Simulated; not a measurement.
# NaTaSe2: further runs on a relaxed guess

Aim: for this structure of NaTaSe2, see whether it has a gap, which orbitals make up the states near it and how charge is shared, tighten the relaxation and compute its phonons.

Computed with an electronic-structure code (DFT PBE, scalar-relativistic, plane waves, PAW, unless a step's input says otherwise).

## Step 1: The starting structure

Symmetry: P6_3/mmc, No. 194, hexagonal system. The conventional cell has a = 3.551 Å, b = 3.551 Å, c = 15.071 Å, α = 90.00°, β = 90.00°, γ = 120.00°. Na (site symmetry -3m) has 6 Se at 2.95 Å in its first shell of neighbours. Around Ta (site symmetry -6m2) lie 6 Se at 2.63 Å. Around Se (site symmetry 3m) lie 3 Ta at 2.63 Å and 3 Na at 2.95 Å.

As a file:

```
CELL_PARAMETERS angstrom
3.55128 0.00000 0.00000
-1.77564 3.07549 0.00000
0.00000 0.00000 15.07139
ATOMIC_POSITIONS crystal
Na 0.00000 0.00000 0.00000
Na 0.00000 0.00000 0.50000
Ta 0.00000 0.00000 0.25000
Ta 0.00000 0.00000 0.75000
Se 0.33333 0.66667 0.14061
Se 0.66667 0.33333 0.64061
Se 0.33333 0.66667 0.35940
Se 0.66667 0.33333 0.85940
```

The cell was relaxed beforehand at this level, from a generated guess; it needn't be the stable form of this composition. At a tolerance of 0.02 Å it has space group P6_3/mmc (No. 194); it has 20.58 Å³/atom, an uncorrected energy of -0.94 eV/atom over the elements.

## Step 2: Bands, states and charges

The input, input.yaml:

```yaml
crystal:
  lattice:
    - [3.5512750197, 0.0, 0.0]
    - [-1.7756375099, 3.0754943829, 0.0]
    - [0.0, 0.0, 15.0713912]
  atoms:
    - { symbol: Na, position: [0.0, 0.0, 0.0] }
    - { symbol: Na, position: [0.0, 0.0, 0.5] }
    - { symbol: Ta, position: [0.0, 0.0, 0.25] }
    - { symbol: Ta, position: [0.0, 0.0, 0.75] }
    - { symbol: Se, position: [0.3333333333, 0.6666666667, 0.140605] }
    - { symbol: Se, position: [0.6666666667, 0.3333333333, 0.640605] }
    - { symbol: Se, position: [0.3333333333, 0.6666666667, 0.359395] }
    - { symbol: Se, position: [0.6666666667, 0.3333333333, 0.859395] }
basis:
  ecutwfc: 420
kpoints:
  mp_grid: { grid: [12, 12, 4] }
  band_path:
    path:
      - [[0.0, 0.0, 0.0], [0.5, 0.0, 0.0], [0.33333333, 0.33333333, 0.0], [0.0, 0.0, 0.0], [0.0, 0.0, 0.5], [0.5, 0.0, 0.5], [0.33333333, 0.33333333, 0.5], [0.0, 0.0, 0.5]]
      - [[0.5, 0.0, 0.5], [0.5, 0.0, 0.0]]
      - [[0.33333333, 0.33333333, 0.5], [0.33333333, 0.33333333, 0.0]]
    npoints: 14
hamiltonian:
  xc: pbe
scf:
  occupations: { method: gaussian, width: 0.02 }
  n_extra_bands: 20
output:
  forces: true
  stress: true
  eigenvalues: true
  populations: true
  dos: { projected: true, de: 0.02, nscf_kmesh: { grid: [18, 18, 6] } }
  bader: true
  write_density: true
  write_potential: true
  elf: true
  volumetric_format: npy
```

Command:

```bash
$ dft run input.yaml --threads 4 --pin off --max-ram 8192MiB --backend cpu --events-out ev --progress --plain --runs-dir out
```

The program printed:

```text
Warning: RAYON_NUM_THREADS=4 ignored (pool sized by the plan → 4); use --threads N
scf.n_extra_bands = 20 over 54 filled bands (N_el = 108.0): the run solves 74 bands
Engine: dft, x86_64-unknown-linux-gnu
Pseudopotentials: kind: paw
Pseudopotential: Na, paw, valence charge 9, recommended cutoff 420 eV (normal), Na.paw
Pseudopotential: Ta, paw, valence charge 13, recommended cutoff 420 eV (normal), Ta.paw
Pseudopotential: Se, paw, valence charge 16, recommended cutoff 420 eV (normal), Se.paw
Functional definition: PBE
  parameter kappa = 0.804
  parameter beta = 0.06672455060314922
  exchange = pbe_x(kappa = kappa, mu = beta*pi^2/3)
  correlation = pbe_c(beta = beta)
Crystal: 8 atoms, lattice volume = 164.609 Å³
Basis set: ecut = 420 eV, 3165 PW (Γ), exchange–correlation on 48×48×216 points (8 copies of the dense FFT grid, shifted against one another)
Bands: 74, of which v1, the nominal top of the filled ones, is band 54 counted from 1 (53 counted from 0)
Symmetry: 24 space group operations
Space group: P63/mmc (ITA 194), of the structure as read, at distance tolerance 5.5e-5 Å
k-points: 57 of 576
Non-local potential: Na, projectors of the file, l = 0: 3, l = 1: 2, l = 2: 1
Non-local potential: Ta, projectors of the file, l = 0: 3, l = 1: 2, l = 2: 2, l = 3: 1
Non-local potential: Se, projectors of the file, l = 0: 2, l = 1: 2, l = 2: 3, l = 3: 1
PAW form: soft (Blöchl's): semilocal exchange-correlation on the pseudo side does not see the compensation charge
PAW one-centre angular grid: Na, 110 points (default); XC on 64 Gauss nodes
PAW one-centre angular grid: Ta, 590 points (default); XC on 64 Gauss nodes
PAW one-centre angular grid: Se, 590 points (default); XC on 64 Gauss nodes
Initial density: superposition of atomic densities (neutral atoms: chi_scale 0, normalization atom), corrected by the library's trained network
Initial wavefunctions: pseudopotential atomic-orbital guess
Functional: x = pbe(κ = 0.804, μ = 0.2195149727645171), c = pbe(β = 0.06672455060314922)
SCF iter   1: F=—  HF=-44721.129443 eV  |F-HF|=—  |Δ(HF+E_count)|=         —  Δρ=3.23e-3  dr2=7.21e-3  ethr=1.77e-3  ⟨swp⟩=6.1  Hψ=17503  notcnv=0  defer=20
preconditioner: auto → Resta (q_TF=auto, 2.543 Å⁻¹)  ε∞=3.7  [insulator: Δε(μ)=0.467 eV  Ē_g=10.621 eV  σ=0.020 eV  W_gap=1.00  n_scr=54 (ndim 8)  ℏωp=17.4 eV  f_vac=0.063  D(μ)=0.00/eV (n_scr^D=0)  ε∞_Penn≈3.7]
SCF iter   2: F=—  HF=-44721.134370 eV  |F-HF|=—  |Δ(HF+E_count)|=   4.93e-3  Δρ=1.73e-3  dr2=1.75e-3  ethr=6.68e-6  ⟨swp⟩=2.0  Hψ=7168  notcnv=0  defer=715
SCF iter   3: F=—  HF=-44721.137176 eV  |F-HF|=—  |Δ(HF+E_count)|=   2.81e-3  Δρ=5.27e-4  dr2=5.21e-4  ethr=1.62e-6  ⟨swp⟩=2.0  Hψ=4818  notcnv=0  defer=715
SCF iter   4: F=—  HF=-44721.137308 eV  |F-HF|=—  |Δ(HF+E_count)|=   1.32e-4  Δρ=8.50e-5  dr2=9.54e-6  ethr=4.82e-7  ⟨swp⟩=2.0  Hψ=4303  notcnv=0  defer=715
SCF iter   5: F=—  HF=-44721.137332 eV  |F-HF|=—  |Δ(HF+E_count)|=   2.37e-5  Δρ=2.32e-5  dr2=6.51e-7  ethr=8.83e-9  ⟨swp⟩=2.4  Hψ=5801  notcnv=0  defer=715
SCF iter   6: F=-44721.137332 eV  HF=-44721.137332 eV  |F-HF|=1.74e-8  |Δ(HF+E_count)|=   6.55e-7  Δρ=5.37e-6  dr2=4.86e-8  ethr=9.26e-11  ⟨swp⟩=12.8  Hψ=30106  notcnv=0
SCF 1 converged in 6 iterations: F = -44721.137332 eV  dr2 = 4.86e-8
  Residual-converged pass: ⟨swp⟩=1.0  Hψ=4446  notcnv=0  max |occ|·‖R‖ = 7.0e-9 eV (tolerance 1.0e-8 eV)  dr2=4.86e-8  dr2_onsite=2.56e-8  max |Δocc| = 2.0e-73
NSCF: frozen V_eff on 129 k-points
NSCF: frozen V_eff on 148 k-points
SCF converged after 6 iterations
Free energy (F): -44721.137332 eV
Harris-Foulkes:  -44721.137332 eV  (|F-HF|=1.74e-8)
Internal energy: -44721.137332 eV  (E = F + TS)
E sigma→0 (E₀):  -44721.137332 eV
Fermi energy:    11.584169 eV
--- Per-component energies (eV) ---
  E_band       = -2129.989001
  E_kinetic    = 1453.801997
  E_local      = -13708.753356  (includes V_loc(G=0)·N_el)
  E_nonlocal   = -2125.363695
  E_hartree    = 6292.865164
  E_xc         = -935.855265
  E_vxc        = -906.817193  (∫ρ·V_xc dr)
  E_paw        = -24964.138275  (= ΣΔE_a)
  E_vpaw       = 571.427607  (= ΣTr[D̂ρ^β])
  E_aug_tail   = -0.002112  (compensation charges beyond the density's cutoff)
  E_ewald      = -10733.691788
  E_smearing   = -0.000000  (= −TS)
  E_closure    = -0.000000  (closes the sum)
  Σ components = -44721.137332   (vs F -44721.137332, Δ=0.00e0)
--- Forces (eV/Å), atoms counted from 1 ---
  atom   1  Na     0.00000000     0.00000000     0.00000000
  atom   2  Na     0.00000000    -0.00000000     0.00000000
  atom   3  Ta    -0.00000000     0.00000000     0.00000000
  atom   4  Ta     0.00000000     0.00000000     0.00000000
  atom   5  Se     0.00000000     0.00000000    -0.00103093
  atom   6  Se     0.00000000     0.00000000    -0.00103093
  atom   7  Se    -0.00000000     0.00000000     0.00103093
  atom   8  Se     0.00000000     0.00000000     0.00103093
  max |Σ_I F_I| component: 1.16e-17 eV/Å
--- Stress (GPa, compression-positive) ---
        0.006472       0.000000       0.000000
        0.000000       0.006472       0.000000
        0.000000       0.000000       0.014131
  P = ⅓ Tr σ = 0.0090 GPa (0.090 kbar)
--- Band table (eV; the first three rows and the last of 57) ---
  k-point 0: bands = ["-57.3161", "-57.3161", "-41.7748", "-41.7748", "-36.9142", "-36.9142", "-36.9142", "-36.9142", "-36.9133", "-36.9133", "-36.9133", "-36.9133", "-36.9073", "-36.9073", "-36.9073", "-36.9073", "-36.9069", "-36.9069", "-36.9069", "-36.9069", "-36.9062", "-36.9062", "-36.9039", "-36.9039", "-23.8365", "-23.8365", "-23.7491", "-23.7491", "-23.7491", "-23.7491", "-13.6921", "-13.6921", "-13.6921", "-13.6921", "-13.6785", "-13.6782", "-3.7435", "-3.6677", "-2.7319", "-2.6113", "4.3243", "4.8928", "7.1141", "8.3648", "8.3648", "8.3792", "8.3792", "8.6100", "9.2291", "9.2291", "9.2511", "9.2511", "10.3615", "11.3475", "13.1639", "13.3238", "13.3238", "13.3647", "13.3647", "13.3902", "13.3902", "13.4296", "13.4296", "14.4039", "14.9160", "15.9770", "16.6271", "16.9875", "19.5657", "19.5657", "19.8402", "19.8402", "20.1198", "20.3882"]
  k-point 1: bands = ["-57.3161", "-57.3161", "-41.7748", "-41.7748", "-36.9142", "-36.9142", "-36.9142", "-36.9142", "-36.9133", "-36.9133", "-36.9133", "-36.9133", "-36.9073", "-36.9073", "-36.9073", "-36.9073", "-36.9069", "-36.9069", "-36.9069", "-36.9069", "-36.9062", "-36.9062", "-36.9039", "-36.9039", "-23.8365", "-23.8365", "-23.7491", "-23.7491", "-23.7491", "-23.7491", "-13.6921", "-13.6921", "-13.6921", "-13.6921", "-13.6784", "-13.6782", "-3.7333", "-3.6799", "-2.7133", "-2.6281", "4.3907", "4.7853", "7.3129", "8.3287", "8.3668", "8.3668", "8.3770", "8.3770", "9.2323", "9.2323", "9.2479", "9.2479", "10.5980", "11.2605", "13.2595", "13.3275", "13.3275", "13.3535", "13.3535", "13.4011", "13.4011", "13.4261", "13.4261", "14.0264", "15.2436", "15.8776", "16.6922", "16.9406", "19.5994", "19.5994", "19.7919", "19.7919", "20.2692", "20.5569"]
  k-point 2: bands = ["-57.3161", "-57.3161", "-41.7748", "-41.7748", "-36.9142", "-36.9142", "-36.9142", "-36.9142", "-36.9133", "-36.9133", "-36.9133", "-36.9133", "-36.9073", "-36.9073", "-36.9073", "-36.9073", "-36.9069", "-36.9069", "-36.9069", "-36.9069", "-36.9062", "-36.9062", "-36.9039", "-36.9039", "-23.8365", "-23.8365", "-23.7491", "-23.7491", "-23.7491", "-23.7491", "-13.6921", "-13.6921", "-13.6921", "-13.6921", "-13.6783", "-13.6783", "-3.7076", "-3.7076", "-2.6698", "-2.6698", "4.5691", "4.5691", "7.7895", "7.7895", "8.3719", "8.3719", "8.3719", "8.3719", "9.2402", "9.2402", "9.2402", "9.2402", "10.9928", "10.9928", "13.3381", "13.3381", "13.3381", "13.3381", "13.4160", "13.4160", "13.4160", "13.4160", "13.5567", "13.5567", "15.6213", "15.6213", "16.8238", "16.8238", "19.6887", "19.6887", "19.6887", "19.6887", "20.6186", "20.6186"]
  k-point 56: bands = ["-57.3102", "-57.3102", "-41.7719", "-41.7719", "-36.9141", "-36.9141", "-36.9139", "-36.9139", "-36.9131", "-36.9131", "-36.9131", "-36.9131", "-36.9068", "-36.9068", "-36.9067", "-36.9067", "-36.9065", "-36.9065", "-36.9065", "-36.9065", "-36.9054", "-36.9054", "-36.9030", "-36.9030", "-23.8669", "-23.8669", "-23.8436", "-23.8436", "-23.8001", "-23.8001", "-13.7270", "-13.7270", "-13.7270", "-13.7270", "-13.6651", "-13.6651", "-2.1883", "-2.1883", "-1.9492", "-1.9492", "5.6124", "5.6124", "5.7971", "5.7971", "6.4729", "6.4729", "6.5103", "6.5103", "7.2112", "7.2112", "8.0738", "8.0738", "11.2012", "11.2012", "12.5109", "12.5109", "13.1347", "13.1347", "14.4068", "14.4068", "14.6551", "14.6551", "15.2826", "15.2826", "15.8172", "15.8172", "17.3881", "17.3881", "18.0772", "18.0772", "19.0792", "19.0792", "20.7163", "20.7163"]
--- Löwdin populations: 8 sites ---
  site symbol       q [e]
     0     Na      8.3570
     1     Na      8.3570
     2     Ta     12.6212
     3     Ta     12.6212
     4     Se     16.4058
     5     Se     16.4058
     6     Se     16.4058
     7     Se     16.4058
  spilling = 0.003893 (of n_electrons = 108.000000)
--- Bader charges: 8 sites ---
  site symbol  charge [e]  shift [e]
     0     Na      0.8213     0.0001
     1     Na      0.8213     0.0001
     2     Ta      1.3531     0.0053
     3     Ta      1.3531     0.0053
     4     Se     -1.0872     0.0027
     5     Se     -1.0872     0.0027
     6     Se     -1.0872     0.0027
     7     Se     -1.0872     0.0027
  estimated error of the sums over rays = 9.0e-4 e
```

It took 57 s on 4 threads of Intel Xeon Platinum 8259CL at 2.50GHz (Skylake/Cascade Lake), shared host; peak memory 1.4 GiB.

Site by site:

| atom | Löwdin electrons | Bader charge (e) | Bader volume (Å³) |
| --- | --- | --- | --- |
| Na1 | 8.36 | +0.82 | 9.5 |
| Na2 | 8.36 | +0.82 | 9.5 |
| Ta3 | 12.62 | +1.35 | 15.7 |
| Ta4 | 12.62 | +1.35 | 15.7 |
| Se5 | 16.41 | -1.09 | 28.6 |
| Se6 | 16.41 | -1.09 | 28.6 |
| Se7 | 16.41 | -1.09 | 28.6 |
| Se8 | 16.41 | -1.09 | 28.6 |

The Löwdin counts miss 0.42 of the 108 electrons, which the atomic orbitals do not span, so they are no charges.

From bands.tsv, the levels nearest the gap at the path's corners, in eV from the valence-band top:

```tsv
point	band 51	band 52	band 53	band 54	band 55	band 56	band 57	band 58
Γ	-2.10	-2.10	-0.99	0.00	1.82	1.98	1.98	2.02
M	-2.41	-2.38	-1.31	-1.17	1.89	2.01	2.17	2.23
K	-3.28	-3.28	-0.15	-0.15	1.15	1.17	1.92	1.92
Γ	-2.10	-2.10	-0.99	0.00	1.82	1.98	1.98	2.02
A	-2.11	-2.11	-0.35	-0.35	1.99	1.99	1.99	1.99
L	-2.39	-2.39	-1.22	-1.22	1.86	1.86	2.24	2.24
H	-3.27	-3.27	-0.15	-0.15	1.16	1.16	1.79	1.79
A	-2.11	-2.11	-0.35	-0.35	1.99	1.99	1.99	1.99
L	-2.39	-2.39	-1.22	-1.22	1.86	1.86	2.24	2.24
M	-2.41	-2.38	-1.31	-1.17	1.89	2.01	2.17	2.23
H	-3.27	-3.27	-0.15	-0.15	1.16	1.16	1.79	1.79
K	-3.28	-3.28	-0.15	-0.15	1.15	1.17	1.92	1.92
```

Highest filled and lowest empty level along the path:

```
distance (1/Å)  highest filled (eV)  lowest empty (eV)
          0.00                 0.00               1.82
          0.29                -0.33               0.84
          0.58                -1.02               0.73
          0.88                -1.20               1.60
          1.11                -1.08               1.91
          1.27                -0.72               1.85
          1.44                -0.37               1.46
          1.61                -0.15               1.15
          1.95                -0.75               0.98
          2.29                -0.78               0.45
          2.62                -0.11               1.29
          2.82                -0.01               1.82
          2.88                -0.06               1.89
          2.94                -0.18               1.98
          3.00                -0.35               1.99
          3.29                -0.50               1.16
          3.58                -1.06               1.09
          3.87                -1.26               1.72
          4.11                -1.14               1.91
          4.27                -0.78               1.90
          4.44                -0.40               1.47
          4.61                -0.15               1.16
          4.95                -0.75               1.25
          5.28                -0.80               0.88
          5.62                -0.39               1.53
          5.80                -1.22               1.86
          5.86                -1.19               1.87
          5.92                -1.17               1.88
          5.98                -1.17               1.89
          6.03                -0.15               1.16
          6.09                -0.15               1.16
          6.15                -0.15               1.15
          6.21                -0.15               1.15
```

Counts of states by energy window (eV from the valence-band top), total and by projection:

| from | to | total | Na 3s | Ta 6s | Ta 5d | Se 4p |
| --- | --- | --- | --- | --- | --- | --- |
| -6 | -5 | 5.76 | 0.10 | 0.28 | 0.99 | 4.15 |
| -5 | -4 | 4.13 | 0.13 | 0.07 | 0.73 | 3.05 |
| -4 | -3 | 6.39 | 0.08 | 0.03 | 1.36 | 4.77 |
| -3 | -2 | 5.27 | 0.02 | 0.01 | 0.99 | 4.14 |
| -2 | -1 | 1.13 | 0.01 | 0.02 | 0.86 | 0.16 |
| -1 | 0 | 2.87 | 0.05 | 0.04 | 2.30 | 0.36 |
| 0 | 1 | 0.79 | 0.21 | 0.01 | 0.39 | 0.08 |
| 1 | 2 | 6.05 | 0.56 | 0.10 | 3.70 | 1.02 |
| 2 | 3 | 6.79 | 0.22 | 0.30 | 4.25 | 1.15 |
| 3 | 4 | 5.03 | 0.42 | 0.48 | 1.89 | 1.18 |
| 4 | 5 | 3.76 | 0.69 | 0.42 | 0.51 | 0.59 |
| 5 | 6 | 3.25 | 0.32 | 0.49 | 0.25 | 0.38 |

Below -6 eV lie 82 or so more states.

Density in a lattice plane of the grid's cell (edges 3.55 and 15.07 Å, at 0.000 of the third edge), which holds Na and Ta.

Values in e/Å³, 12 rows by 6 columns:
```
 0.06  0.07  0.14  0.19  0.14  0.07
 0.27  0.24  0.33  0.42  0.33  0.24
 3.04  3.54  0.30  0.17  0.30  3.54
 0.27  0.24  0.33  0.42  0.33  0.24
 0.06  0.07  0.14  0.19  0.14  0.07
20.73  2.31  0.04  0.03  0.04  2.31
 0.06  0.07  0.14  0.19  0.14  0.07
 0.27  0.24  0.33  0.42  0.33  0.24
 3.04  3.54  0.30  0.17  0.30  3.54
 0.27  0.24  0.33  0.42  0.33  0.24
 0.06  0.07  0.14  0.19  0.14  0.07
20.73  2.31  0.04  0.03  0.04  2.31
```
Columns run along the first of these edges and rows up along the second, over one cell in 6 and 12 even steps from the bottom left corner. Atoms in the plane (fractional): Na at (0.00, 0.00), Na at (0.00, 0.50), Ta at (0.00, 0.25), Ta at (0.00, 0.75).

ELF in the same plane.

Values, 12 rows by 6 columns:
```
0.03 0.08 0.53 0.69 0.53 0.08
0.21 0.26 0.65 0.69 0.65 0.26
0.00 0.75 0.16 0.33 0.16 0.75
0.21 0.26 0.65 0.69 0.65 0.26
0.03 0.08 0.53 0.69 0.53 0.08
0.14 0.63 0.02 0.05 0.02 0.63
0.03 0.08 0.53 0.69 0.53 0.08
0.21 0.26 0.65 0.69 0.65 0.26
0.00 0.75 0.16 0.33 0.16 0.75
0.21 0.26 0.65 0.69 0.65 0.26
0.03 0.08 0.53 0.69 0.53 0.08
0.14 0.63 0.02 0.05 0.02 0.63
```
Columns run along the first of these edges and rows up along the second, over one cell in 6 and 12 even steps from the bottom left corner. Atoms in the plane (fractional): Na at (0.00, 0.00), Na at (0.00, 0.50), Ta at (0.00, 0.25), Ta at (0.00, 0.75).

Both are smooth fields of the valence electrons: close to the nuclei they are not physical.

Maxima of ELF outside the ion cores: 0.86 beside Se, off the lines to its neighbours, 0.9 Å from Se; 0.82 on the Se–Ta line, 0.9 Å from Se; 0.60 between the atoms, 2.1 Å from Ta.

## Step 3: Variant: mp_grid.grid [18, 18, 6], xc rpbe

The input, input.yaml:

```yaml
crystal:
  lattice:
    - [3.5512750197, 0.0, 0.0]
    - [-1.7756375099, 3.0754943829, 0.0]
    - [0.0, 0.0, 15.0713912]
  atoms:
    - { symbol: Na, position: [0.0, 0.0, 0.0] }
    - { symbol: Na, position: [0.0, 0.0, 0.5] }
    - { symbol: Ta, position: [0.0, 0.0, 0.25] }
    - { symbol: Ta, position: [0.0, 0.0, 0.75] }
    - { symbol: Se, position: [0.3333333333, 0.6666666667, 0.140605] }
    - { symbol: Se, position: [0.6666666667, 0.3333333333, 0.640605] }
    - { symbol: Se, position: [0.3333333333, 0.6666666667, 0.359395] }
    - { symbol: Se, position: [0.6666666667, 0.3333333333, 0.859395] }
basis:
  ecutwfc: 420
kpoints:
  mp_grid: { grid: [18, 18, 6] }
hamiltonian:
  xc: rpbe
scf:
  occupations: { method: gaussian, width: 0.02 }
output:
  forces: true
  eigenvalues: true
  stress: true
```

Command:

```bash
$ dft run input.yaml --threads 4 --pin off --max-ram 8192MiB --backend cpu --events-out ev --progress --plain --runs-dir out
```

The program printed, cut to the lines that bear on the results:

```text
Warning: RAYON_NUM_THREADS=4 ignored (pool sized by the plan → 4); use --threads N
[...]
[... 4 set-up lines as earlier in the session ...]
Functional definition: RPBE
[...]
Crystal: 8 atoms, lattice volume = 164.609 Å³
[...]
  atom   5  Se     0.00000000     0.00000000    -0.09017452
  atom   6  Se     0.00000000    -0.00000000    -0.09017452
  atom   7  Se     0.00000000     0.00000000     0.09017452
  atom   8  Se    -0.00000000    -0.00000000     0.09017452
[...]
--- Stress (GPa, compression-positive) ---
        2.169318       0.000000       0.000000
        0.000000       2.169318       0.000000
        0.000000       0.000000       2.280549
  P = ⅓ Tr σ = 2.2064 GPa (22.064 kbar)
--- Band table (eV; the first three rows and the last of 148) ---
[...]
```

It took 20 s on 4 threads of Intel Xeon Platinum 8259CL at 2.50GHz (Skylake/Cascade Lake), shared host; peak memory 1.3 GiB.

| run | ending | energy change | pressure (GPa) | gap (eV) | force (eV/Å) | cycles | time |
| --- | --- | --- | --- | --- | --- | --- | --- |
| step 2 | converged | - | 0.0 | 0.47 | 0.00 | 6 | 57 s |
| variant | converged | not comparable | 2.2 | 0.54 | 0.09 | 8 | 20 s |

A change of functional puts the total energy on another scale; the pressure goes from 0.0 to 2.2 GPa, the gap on the mesh goes from 0.47 to 0.54 eV and the largest force goes from 0.00 to 0.09 eV/Å. The k-point mesh changed too.

(Continued in part 2 of 4.)
